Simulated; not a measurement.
# LiFeAs (P4/nmm): equation of state

One table from this session's results is given with a row withheld; the runs are named, their logs left out.

Computed with an electronic-structure code (DFT LDA, scalar-relativistic, plane waves, PAW, unless a step's input says otherwise).

## The system as given

Symmetry: P4/nmm, No. 129, tetragonal system. The conventional cell has a = 3.692 Å, b = 3.692 Å, c = 5.960 Å, α = 90.00°, β = 90.00°, γ = 90.00°. Around Li (site symmetry 4mm) lie 5 As at 2.62 to 2.69 Å and 4 Fe at 2.71 Å. Fe (site symmetry -4m2) is surrounded by 4 As at 2.28 Å and 4 Fe at 2.61 Å. As (site symmetry 4mm) has 4 Fe at 2.28 Å and 5 Li at 2.62 to 2.69 Å as nearest neighbours.

As a file:

```cif
data_structure
_symmetry_space_group_name_H-M 'P4/nmm:1'
_symmetry_Int_Tables_number 129
_cell_length_a 3.6915
_cell_length_b 3.6915
_cell_length_c 5.9597
_cell_angle_alpha 90.000
_cell_angle_beta 90.000
_cell_angle_gamma 90.000
_cell_volume 81.21
loop_
_atom_site_label
_atom_site_type_symbol
_atom_site_symmetry_multiplicity
_atom_site_Wyckoff_symbol
_atom_site_fract_x
_atom_site_fract_y
_atom_site_fract_z
_atom_site_occupancy
Li1 Li 2 c 0.50000 0.00000 0.66623 1
Fe1 Fe 2 a 0.00000 0.00000 0.00000 1
As1 As 2 c 0.50000 0.00000 0.22579 1
```

An earlier run at LDA left this cell at 13.536 Å³/atom and 0.01 GPa (12×12×8 mesh).

Volume factors to run: 0.980, 1.020, 0.960, 1.040.

The first run:

Contents of input.yaml:

```yaml
crystal:
  lattice:
    - [3.6667311382, 0.0, 0.0]
    - [0.0, 3.6667311382, 0.0]
    - [0.0, 0.0, 5.9197347743]
  atoms:
    - { symbol: Li, position: [0.5, 0.0, 0.6662265852] }
    - { symbol: Li, position: [0.0, 0.5, 0.3337734148] }
    - { symbol: Fe, position: [0.0, 0.0, 0.0] }
    - { symbol: Fe, position: [0.5, 0.5, 0.0] }
    - { symbol: As, position: [0.5, 0.0, 0.2257855246] }
    - { symbol: As, position: [0.0, 0.5, 0.7742144754] }
basis:
  ecutwfc: 420
  ecutrho_ratio: 4
kpoints:
  mp_grid: { grid: [12, 12, 8] }
hamiltonian:
  xc: lda
scf:
  occupations: { method: gaussian, width: 0.05 }
output:
  forces: true
  stress: true
  eigenvalues: true
relax:
  f_tol: 0.01
  max_steps: 40
  cell: { stress_tol: 0.1, fix: [volume] }
```

Run with:

```bash
$ dft run input.yaml --threads 4 --pin off --max-ram 10240MiB --backend cpu --events-out ev --progress --plain --runs-dir out
```

Among the steps run: At 0.980 of the relaxed volume; Volume × 1.020; Volume × 0.960; At 1.040 of the relaxed volume.

One of the session's tables, all rows but one given; the rest of the session is left out.

```
volume (Å³/atom)  energy (meV/atom)  pressure (GPa)
          12.994               5.51            3.47
          13.265                  ?               ?
          13.536               0.00            0.01
          13.806               1.25           -1.41
          14.077               4.72           -2.64
```

Estimate the missing values for volume (Å³/atom) = 13.265.

Worked estimate for «energy (meV/atom)». A straight line through the neighbours (12.994, 5.51) and (13.536, 0.00) gives 5.51 + (0.00 − 5.51) × (13.265 − 12.994) / (13.536 − 12.994) = 2.75; a parabola fitted to 3 rows on both sides gives 1.42.

**Answer.** energy (meV/atom): 1.31; pressure (GPa): 1.64. In «energy (meV/atom)» the line misses by +1.44 and the parabola by +0.11.

volume (Å³/atom), energy (meV/atom) and a bar:
```
    12.99        5.5 ##############################
    13.27        1.3 #######
    13.54        0.0 
    13.81        1.2 #######
    14.08        4.7 ##########################
```

Wall time of the runs with 6 atoms in the input, where recorded: LDA fixed-volume relaxation (4 runs), 27 to 30 s each; LDA single point, 44 s. They ran on 4 threads of Arm Neoverse V2. This isn't a like-for-like benchmark. The hosts were shared with other jobs. The program was a development build.
